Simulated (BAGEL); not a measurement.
# Be4O4 ((BeO)4 ring): HF/6-31G(d) (density fitting with qzvpp-jkfit, spherical functions)

Aim: the electronic atomisation energy of Be4O4 ((BeO)4 ring) at HF/6-31G* (density fitting with qzvpp-jkfit, spherical functions), from 3 runs. 

The results are computed with BAGEL 1.2.2.

18 further runs of the same task are left out: 10 that didn't finish, 8 set aside as unsound or not needed.

## Step 1: The system as given

Be4O4 has 8 atoms, charge 0, and is taken as a singlet. Geometry: a GFN2-xTB relaxation, a rough one for these elements and not checked as a minimum.

Bond lengths: Be1–O2 1.410 Å, O2–Be3 1.410 Å, Be3–O4 1.410 Å, O4–Be5 1.410 Å, Be5–O6 1.410 Å, O6–Be7 1.410 Å, Be1–O8 1.410 Å, Be7–O8 1.409 Å. Angles: Be1–O2–Be3 121.2°, O2–Be1–O8 148.8°, O2–Be3–O4 148.7°, Be3–O4–Be5 121.3°, O4–Be5–O6 148.7°, Be5–O6–Be7 121.2°, O6–Be7–O8 148.8°, Be1–O8–Be7 121.3°.

## Step 2: The energy at HF/6-31G(d) (density fitting with qzvpp-jkfit, spherical functions)

Contents of job.json:

```json
{ "bagel" : [

{
  "title" : "molecule",
  "basis" : "6-31gs.json",
  "df_basis" : "qzvpp-jkfit",
  "angstrom" : true,
  "geometry" : [
    { "atom" : "Be", "xyz" : [    1.008820,   -0.961530,    1.036950 ] },
    { "atom" : "O", "xyz" : [   -0.305240,   -1.426350,    1.249950 ] },
    { "atom" : "Be", "xyz" : [   -1.399480,   -0.863050,    0.562000 ] },
    { "atom" : "O", "xyz" : [   -1.881350,    0.075890,   -0.373120 ] },
    { "atom" : "Be", "xyz" : [   -1.008590,    0.960450,   -1.038830 ] },
    { "atom" : "O", "xyz" : [    0.305430,    1.426270,   -1.249380 ] },
    { "atom" : "Be", "xyz" : [    1.398990,    0.864190,   -0.559880 ] },
    { "atom" : "O", "xyz" : [    1.881420,   -0.075860,    0.372300 ] }
  ]
},
{
  "title" : "hf"
},
{
  "title" : "print",
  "file" : "orbitals.molden",
  "orbitals" : true
}

]}
```

The basis set 6-31G* is read from a file made from the Basis Set Exchange's data (not shown).

Started as:

```console
BAGEL_NUM_THREADS=1 BAGEL job.json > job.out
```

Output:

```text
* using 1 threads per process

  ===============================================================
  ===============================================================

  *** Geometry ***

  { "atom" : "Be", "xyz" : [      1.906394,     -1.817028,      1.959552 ] },
  { "atom" : "O", "xyz" : [     -0.576820,     -2.695411,      2.362063 ] },
  { "atom" : "Be", "xyz" : [     -2.644634,     -1.630928,      1.062026 ] },
[... 4 lines of this table left out ...]
  { "atom" : "O", "xyz" : [      3.555369,     -0.143355,      0.703545 ] },

  Number of auxiliary basis functions:      512

  Since a DF basis is specified, we compute 2- and 3-index integrals:
    o Being stored without compression. Storage requirement is 0.051 GB

  Number of basis functions:      112
  Number of electrons      :       48

    * METHOD: MOLECULE                             0.35

  *** RHF ***

  === Nuclear Repulsion ===
   222.3603226449

      * DIIS with orbital gradients will be used.

  === RHF iteration (6-31gs.json) ===
      0       -357.88020875          0.02791194           0.13
      1       -358.22599270          0.02130833           0.11
      2       -358.49258477          0.00164327           0.11
[... 9 lines of this table left out ...]
     12       -358.49560075          0.00000000           0.11
    * SCF iteration converged.

    * Permanent dipole moment:
           (    0.001001,     0.000418,    -0.001304) a.u.

    * METHOD: HF                                   1.63

    * METHOD: PRINT                                0.03

  ===============================================================
```

Wall time 2.1 s (1 thread of Arm Neoverse V1, shared host); peak memory 0.15 GiB.

## Step 3: The Be atom, same level

Contents of calc.json:

```json
{ "bagel": [

{
  "title": "molecule",
  "basis": "6-31gs.json",
  "df_basis": "qzvpp-jkfit",
  "angstrom": true,
  "geometry": [
    { "atom": "Be", "xyz": [    0.000000,    0.000000,    0.000000 ] }
  ]
},
{
  "title": "hf",
  "charge": 0
},
{
  "title": "print",
  "file": "orbitals.molden",
  "orbitals": true
}

]}
```

The basis set 6-31G* is read from a file made from the Basis Set Exchange's data (not shown).

Run the same way, it converges to -14.56677 Eh (log not shown).

## Step 4: The O atom, same level

Contents of input.json:

```json
{ "bagel": [

{
  "title": "molecule",
  "basis": "6-31gs.json",
  "df_basis": "qzvpp-jkfit",
  "angstrom": true,
  "geometry": [
    { "atom": "O", "xyz": [       0.000000,       0.000000,       0.000000 ] }
  ]
},

{ "title": "uhf", "nopen": 2 },

{ "title": "print", "file": "orbitals.molden", "orbitals": true }

]}
```

The basis set 6-31G* is read from a file made from the Basis Set Exchange's data (not shown).

Run the same way, it converges to -74.78316 Eh (log not shown).

## Step 5: Outcome

Level: HF/6-31G* (density fitting with qzvpp-jkfit, spherical functions).

```
                     quantity          value
       molecule: total energy  -358.49560 Eh
      molecule: dipole moment         0.00 D
        molecule: HOMO energy      -12.00 eV
        molecule: LUMO energy        2.66 eV
      molecule: HOMO–LUMO gap       14.66 eV
        Be atom: total energy   -14.56677 Eh
       Be atom: dipole moment         0.00 D
         Be atom: HOMO energy       -8.20 eV
         Be atom: LUMO energy        2.24 eV
       Be atom: HOMO–LUMO gap       10.44 eV
         O atom: total energy   -74.78316 Eh
        O atom: dipole moment         0.00 D
                 O atom: ⟨S²⟩          2.006
electronic atomisation energy      29.820 eV
```

In words: Taking the molecule apart into free atoms costs 29.82 eV (688 kcal/mol), before zero-point energy and without spin-orbit coupling. Hartree–Fock lacks the correlation of the bonding pairs, which as a rule makes this value much too low; in minimal bases other errors can mask that.
